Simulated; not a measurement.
**CH5FNSi radical: geometry optimisation**

The task: find the minimum of CH5FNSi radical nearest to the start.

Program: an electronic-structure code. Level of theory: UKS wB97X-V/def2-SVP. These are calculated values, not measurements.

## Step 1: Starting geometry

SMILES `C[Si](N)F`, 9 atoms, charge 0, spin multiplicity 2.

Atoms are counted from 1 here; the program's logs count them from 0.

Bond lengths: C1–Si2 1.893 Å, C1–H5 1.108 Å, C1–H6 1.109 Å, C1–H7 1.111 Å, Si2–N3 1.752 Å, Si2–F4 1.655 Å, N3–H8 1.026 Å, N3–H9 1.026 Å. Angles: Si2–C1–H5 111.0°, Si2–C1–H6 110.7°, Si2–C1–H7 109.4°, H5–C1–H6 108.0°, H5–C1–H7 108.9°, H6–C1–H7 108.8°, C1–Si2–N3 107.1°, C1–Si2–F4 109.1°, N3–Si2–F4 105.1°, Si2–N3–H8 117.2°, Si2–N3–H9 118.2°, H8–N3–H9 109.3°.

Geometry (Å):

```xyz
9
CH5FNSi
C    -0.5160    1.0578   -0.6631
Si    0.7975   -0.2628   -0.3269
N     0.3669   -1.0451    1.1805
F     0.6802   -1.4469   -1.4765
H    -0.3316    1.5631   -1.6317
H    -0.5081    1.8306    0.1329
H    -1.5191    0.5821   -0.6906
H     0.2287   -0.4428    1.9994
H     0.8899   -1.8821    1.4591
```

## Step 2: Relaxation

input.yaml reads:

```yaml
crystal:
  periodic: [false, false, false]
  atoms:
    - { symbol: C, position_ang: [-0.515954, 1.057808, -0.663124] }
    - { symbol: Si, position_ang: [0.79754, -0.262827, -0.326878] }
    - { symbol: "N", position_ang: [0.36692, -1.045083, 1.180497] }
    - { symbol: F, position_ang: [0.680162, -1.446892, -1.476546] }
    - { symbol: H, position_ang: [-0.331604, 1.563066, -1.63167] }
    - { symbol: H, position_ang: [-0.508053, 1.830603, 0.132896] }
    - { symbol: H, position_ang: [-1.519094, 0.582061, -0.690586] }
    - { symbol: H, position_ang: [0.228743, -0.442834, 1.999445] }
    - { symbol: H, position_ang: [0.889941, -1.882102, 1.459065] }
magnetization:
  spin_polarized: true
  initial_magnetization: 1
basis:
  gaussian: { orbitals: def2-SVP }
hamiltonian:
  xc: { name: wB97X-V }
output:
  forces: true
relax:
  f_tol: 0.003
  max_steps: 120
```

Started as:

```
$ dft run input.yaml --threads 1 --pin off --max-ram 2560MiB --backend cpu --events-out ev --progress --plain --runs-dir out
```

The log of the run:

```text
Warning: RAYON_NUM_THREADS=1 ignored (pool sized by the plan → 1); use --threads N
The last accepted step is kept in <dir> (removed where the run ends without a failure and the disk answers)
Engine: dft, aarch64-unknown-linux-gnu
Functional definition: wB97X-V
  parameter omega = 0.3/bohr
  parameter cx = 0.167
  parameter cx1 = 0.603
  parameter cx2 = 1.194
  parameter css0 = 0.556
  parameter css1 = -0.257
  parameter cos0 = 1.219
  parameter cos1 = -1.850
  parameter b = 6.0
  parameter c = 0.01
  exchange = spin_sum(e_x_unif_sr(omega)*poly(b97_u_x, 1 - cx, cx1, cx2)) + cx*exact_x_sr(omega) + exact_x_lr(omega)
  correlation = spin_sum(e_c_pw_same_spin*poly(b97_u_same, css0, css1))
      + integral(e_c_pw_opposite_spin*poly(b97_u_opposite, cos0, cos1)) + vv10(b, c)
903 factors; integrals over basis functions are off by at most 4.5e-4 eV
298 factors; integrals over basis functions are off by at most 4.3e-7 eV
mean field evaluation 1: about -13189.2198 eV, gradient 3.6e1 eV
mean field evaluation 2: about -13190.4451 eV, gradient 3.3e1 eV
mean field evaluation 4: about -13194.6067 eV, gradient 1.3e0 eV
mean field evaluation 8: about -13194.6266 eV, gradient 4.9e-2 eV
mean field evaluation 16: about -13194.6267 eV, gradient 4.6e-5 eV
mean field -13194.62665590 eV, -484.8935859651 hartree, gradient 4.6e-5 eV, S^2 0.752449; 0 other end points of the search recorded, 0 dependent functions left out
the calculation of the forces begins
reference -13194.62665504 eV, -484.8935859335 hartree; 21, 20 occupied and 64, 65 virtual orbitals, 903 factors
relax step   1: F+E_penalty+E_count = -13194.62665590 eV  Δ(F+E_penalty+E_count) = +0.000e0 eV  max|allowed force component| = 3.939e-1 eV/Å  Δτ_max = 0.0000 Å  (29 SCF iters, accepted)
these checks for a lower state are left out or cut short: starts, cluster_reference, orbital_swaps, neighbouring_geometries, increment
903 factors; integrals over basis functions are off by at most 4.5e-4 eV
298 factors; integrals over basis functions are off by at most 4.2e-7 eV
mean field -13194.63856265 eV, -484.8940235300 hartree, gradient 3.4e-5 eV, S^2 0.752328; 0 other end points of the search recorded, 0 dependent functions left out
the calculation of the forces begins
reference -13194.63856181 eV, -484.8940234991 hartree; 21, 20 occupied and 64, 65 virtual orbitals, 903 factors
relax step   2: F+E_penalty+E_count = -13194.63856265 eV  Δ(F+E_penalty+E_count) = -1.191e-2 eV  max|allowed force component| = 2.367e-1 eV/Å  Δτ_max = 0.0154 Å  (30 SCF iters, accepted)
these checks for a lower state are left out or cut short: starts, cluster_reference, orbital_swaps, neighbouring_geometries, increment
903 factors; integrals over basis functions are off by at most 4.4e-4 eV
298 factors; integrals over basis functions are off by at most 4.2e-7 eV
mean field -13194.64235139 eV, -484.8941627636 hartree, gradient 3.3e-5 eV, S^2 0.752282; 0 other end points of the search recorded, 0 dependent functions left out
the calculation of the forces begins
reference -13194.64235055 eV, -484.8941627331 hartree; 21, 20 occupied and 64, 65 virtual orbitals, 903 factors
relax step   3: F+E_penalty+E_count = -13194.64235139 eV  Δ(F+E_penalty+E_count) = -3.789e-3 eV  max|allowed force component| = 5.665e-2 eV/Å  Δτ_max = 0.0189 Å  (30 SCF iters, accepted)
these checks for a lower state are left out or cut short: starts, cluster_reference, orbital_swaps, neighbouring_geometries, increment
903 factors; integrals over basis functions are off by at most 4.4e-4 eV
298 factors; integrals over basis functions are off by at most 4.2e-7 eV
mean field evaluation 32: about -13194.6430 eV, gradient 7.0e-4 eV
mean field -13194.64301592 eV, -484.8941871846 hartree, gradient 2.2e-5 eV, S^2 0.752263; 0 other end points of the search recorded, 0 dependent functions left out
the calculation of the forces begins
reference -13194.64301509 eV, -484.8941871542 hartree; 21, 20 occupied and 64, 65 virtual orbitals, 903 factors
relax step   4: F+E_penalty+E_count = -13194.64301592 eV  Δ(F+E_penalty+E_count) = -6.645e-4 eV  max|allowed force component| = 2.899e-2 eV/Å  Δτ_max = 0.0070 Å  (28 SCF iters, accepted)
these checks for a lower state are left out or cut short: starts, cluster_reference, orbital_swaps, neighbouring_geometries, increment
903 factors; integrals over basis functions are off by at most 4.4e-4 eV
298 factors; integrals over basis functions are off by at most 4.2e-7 eV
mean field -13194.64331390 eV, -484.8941981352 hartree, gradient 3.3e-5 eV, S^2 0.752265; 0 other end points of the search recorded, 0 dependent functions left out
the calculation of the forces begins
reference -13194.64331307 eV, -484.8941981048 hartree; 21, 20 occupied and 64, 65 virtual orbitals, 903 factors
relax step   5: F+E_penalty+E_count = -13194.64331390 eV  Δ(F+E_penalty+E_count) = -2.980e-4 eV  max|allowed force component| = 7.864e-2 eV/Å  Δτ_max = 0.0119 Å  (30 SCF iters, accepted)
these checks for a lower state are left out or cut short: starts, cluster_reference, orbital_swaps, neighbouring_geometries, increment
903 factors; integrals over basis functions are off by at most 4.5e-4 eV
298 factors; integrals over basis functions are off by at most 4.2e-7 eV
mean field -13194.64357515 eV, -484.8942077362 hartree, gradient 2.8e-5 eV, S^2 0.752229; 0 other end points of the search recorded, 0 dependent functions left out
the calculation of the forces begins
reference -13194.64357433 eV, -484.8942077059 hartree; 21, 20 occupied and 64, 65 virtual orbitals, 903 factors
relax step   6: F+E_penalty+E_count = -13194.64357515 eV  Δ(F+E_penalty+E_count) = -2.613e-4 eV  max|allowed force component| = 2.671e-2 eV/Å  Δτ_max = 0.0288 Å  (30 SCF iters, accepted)
these checks for a lower state are left out or cut short: starts, cluster_reference, orbital_swaps, neighbouring_geometries, increment
903 factors; integrals over basis functions are off by at most 4.5e-4 eV
298 factors; integrals over basis functions are off by at most 4.2e-7 eV
mean field -13194.64365412 eV, -484.8942106381 hartree, gradient 3.6e-5 eV, S^2 0.752248; 0 other end points of the search recorded, 0 dependent functions left out
the calculation of the forces begins
reference -13194.64365329 eV, -484.8942106078 hartree; 21, 20 occupied and 64, 65 virtual orbitals, 903 factors
relax step   7: F+E_penalty+E_count = -13194.64365412 eV  Δ(F+E_penalty+E_count) = -7.896e-5 eV  max|allowed force component| = 9.211e-3 eV/Å  Δτ_max = 0.0150 Å  (30 SCF iters, accepted)
these checks for a lower state are left out or cut short: starts, cluster_reference, orbital_swaps, neighbouring_geometries, increment
903 factors; integrals over basis functions are off by at most 4.5e-4 eV
298 factors; integrals over basis functions are off by at most 4.2e-7 eV
mean field -13194.64369073 eV, -484.8942119836 hartree, gradient 2.5e-5 eV, S^2 0.752242; 0 other end points of the search recorded, 0 dependent functions left out
the calculation of the forces begins
reference -13194.64368990 eV, -484.8942119533 hartree; 21, 20 occupied and 64, 65 virtual orbitals, 903 factors
relax step   8: F+E_penalty+E_count = -13194.64369073 eV  Δ(F+E_penalty+E_count) = -3.661e-5 eV  max|allowed force component| = 1.078e-2 eV/Å  Δτ_max = 0.0104 Å  (27 SCF iters, accepted)
these checks for a lower state are left out or cut short: starts, cluster_reference, orbital_swaps, neighbouring_geometries, increment
903 factors; integrals over basis functions are off by at most 4.5e-4 eV
298 factors; integrals over basis functions are off by at most 4.2e-7 eV
mean field -13194.64371979 eV, -484.8942130517 hartree, gradient 1.1e-5 eV, S^2 0.752232; 0 other end points of the search recorded, 0 dependent functions left out
the calculation of the forces begins
reference -13194.64371897 eV, -484.8942130214 hartree; 21, 20 occupied and 64, 65 virtual orbitals, 903 factors
relax step   9: F+E_penalty+E_count = -13194.64371979 eV  Δ(F+E_penalty+E_count) = -2.906e-5 eV  max|allowed force component| = 1.129e-2 eV/Å  Δτ_max = 0.0129 Å  (28 SCF iters, accepted)
these checks for a lower state are left out or cut short: starts, cluster_reference, orbital_swaps, neighbouring_geometries, increment
903 factors; integrals over basis functions are off by at most 4.5e-4 eV
298 factors; integrals over basis functions are off by at most 4.2e-7 eV
mean field evaluation 64: about -13194.6437 eV, gradient 3.4e-4 eV
mean field -13194.64372868 eV, -484.8942133782 hartree, gradient 1.5e-5 eV, S^2 0.752221; 0 other end points of the search recorded, 0 dependent functions left out
the calculation of the forces begins
reference -13194.64372786 eV, -484.8942133479 hartree; 21, 20 occupied and 64, 65 virtual orbitals, 903 factors
relax step  10: F+E_penalty+E_count = -13194.64372868 eV  Δ(F+E_penalty+E_count) = -8.883e-6 eV  max|allowed force component| = 5.161e-3 eV/Å  Δτ_max = 0.0074 Å  (28 SCF iters, accepted)
these checks for a lower state are left out or cut short: starts, cluster_reference, orbital_swaps, neighbouring_geometries, increment
903 factors; integrals over basis functions are off by at most 4.5e-4 eV
298 factors; integrals over basis functions are off by at most 4.2e-7 eV
mean field -13194.64373466 eV, -484.8942135980 hartree, gradient 5.6e-5 eV, S^2 0.752220; 0 other end points of the search recorded, 0 dependent functions left out
the calculation of the forces begins
reference -13194.64373384 eV, -484.8942135678 hartree; 21, 20 occupied and 64, 65 virtual orbitals, 903 factors
relax step  11: F+E_penalty+E_count = -13194.64373466 eV  Δ(F+E_penalty+E_count) = -5.983e-6 eV  max|allowed force component| = 3.901e-3 eV/Å  Δτ_max = 0.0025 Å  (23 SCF iters, accepted)
these checks for a lower state are left out or cut short: starts, cluster_reference, orbital_swaps, neighbouring_geometries, increment
903 factors; integrals over basis functions are off by at most 4.5e-4 eV
298 factors; integrals over basis functions are off by at most 4.2e-7 eV
mean field -13194.64373599 eV, -484.8942136467 hartree, gradient 1.8e-5 eV, S^2 0.752219; 0 other end points of the search recorded, 0 dependent functions left out
the calculation of the forces begins
reference -13194.64373516 eV, -484.8942136165 hartree; 21, 20 occupied and 64, 65 virtual orbitals, 903 factors
relax step  12: F+E_penalty+E_count = -13194.64373599 eV  Δ(F+E_penalty+E_count) = -1.325e-6 eV  max|allowed force component| = 1.835e-3 eV/Å  Δτ_max = 0.0008 Å  (22 SCF iters, accepted)
903 factors; integrals over basis functions are off by at most 4.5e-4 eV
298 factors; integrals over basis functions are off by at most 4.2e-7 eV
mean field -13194.64373599 eV, -484.8942136467 hartree, gradient 1.8e-5 eV, S^2 0.752219; 1 other end points of the search recorded, 0 dependent functions left out
the calculation of the forces begins
reference -13194.64373516 eV, -484.8942136165 hartree; 21, 20 occupied and 64, 65 virtual orbitals, 903 factors
Total energy: -13194.64373516 eV, -484.8942136165 hartree
Atom 0 at    -0.509515     1.053046    -0.659673 Å, force     0.000323    -0.000808     0.000310 eV/Å
Atom 1 at     0.790751    -0.265817    -0.331528 Å, force     0.000080     0.001835     0.000228 eV/Å
Atom 2 at     0.407696    -1.029213     1.175475 Å, force     0.000236    -0.000948     0.001773 eV/Å
Atom 3 at     0.666304    -1.436638    -1.472865 Å, force    -0.000537    -0.000253    -0.000570 eV/Å
Atom 4 at    -0.336970     1.551198    -1.626629 Å, force    -0.000085     0.000250    -0.000421 eV/Å
Atom 5 at    -0.492815     1.824228     0.128591 Å, force     0.000078    -0.000212    -0.000170 eV/Å
Atom 6 at    -1.508940     0.584759    -0.675501 Å, force     0.000135     0.000056    -0.000125 eV/Å
Atom 7 at     0.174686    -0.455638     1.981871 Å, force     0.000073    -0.000213    -0.001003 eV/Å
Atom 8 at     0.897403    -1.872125     1.463357 Å, force    -0.000303     0.000293    -0.000021 eV/Å
Dipole moment:    -0.017765     0.222847     0.465682 e Å
```

It took 3 min on 1 thread of Arm Neoverse V1, shared host; peak memory 0.35 GiB.

Energy and force along the way:

```
step  energy from step 1 (eV)  largest force component (eV/Å)
   1                   0.0000                          0.3939
   2                  -0.0119                          0.2367
   3                  -0.0157                          0.0566
   4                  -0.0164                          0.0290
   5                  -0.0167                          0.0786
   6                  -0.0169                          0.0267
   7                  -0.0170                          0.0092
   8                  -0.0170                          0.0108
   9                  -0.0171                          0.0113
  10                  -0.0171                          0.0052
  11                  -0.0171                          0.0039
  12                  -0.0171                          0.0018
```

Bonds that changed most:

```
  bond  before (Å)  after (Å)  change (Å)
Si2–N3       1.752      1.732      -0.020
Si2–F4       1.655      1.640      -0.015
C1–Si2       1.893      1.881      -0.012
 N3–H8       1.026      1.017      -0.009
 N3–H9       1.026      1.016      -0.009
 C1–H7       1.111      1.104      -0.007
 C1–H6       1.109      1.103      -0.007
 C1–H5       1.108      1.101      -0.007
```

## Step 3: What came out

| quantity | value |
| --- | --- |
| energy gained | 0.0171 eV |
| root mean square move | 0.027 Å |
| dipole moment | 2.48 D |

What this shows: Bond lengths: C1–Si2 1.881 Å, C1–H5 1.101 Å, C1–H6 1.103 Å, C1–H7 1.104 Å, Si2–N3 1.732 Å, Si2–F4 1.640 Å, N3–H8 1.017 Å, N3–H9 1.016 Å. Angles: Si2–C1–H5 111.2°, Si2–C1–H6 110.8°, Si2–C1–H7 109.3°, H5–C1–H6 108.0°, H5–C1–H7 108.7°, H6–C1–H7 108.7°, C1–Si2–N3 107.9°, C1–Si2–F4 109.1°, N3–Si2–F4 105.9°, Si2–N3–H8 119.5°, Si2–N3–H9 120.4°, H8–N3–H9 110.7°. No frequencies were computed here.
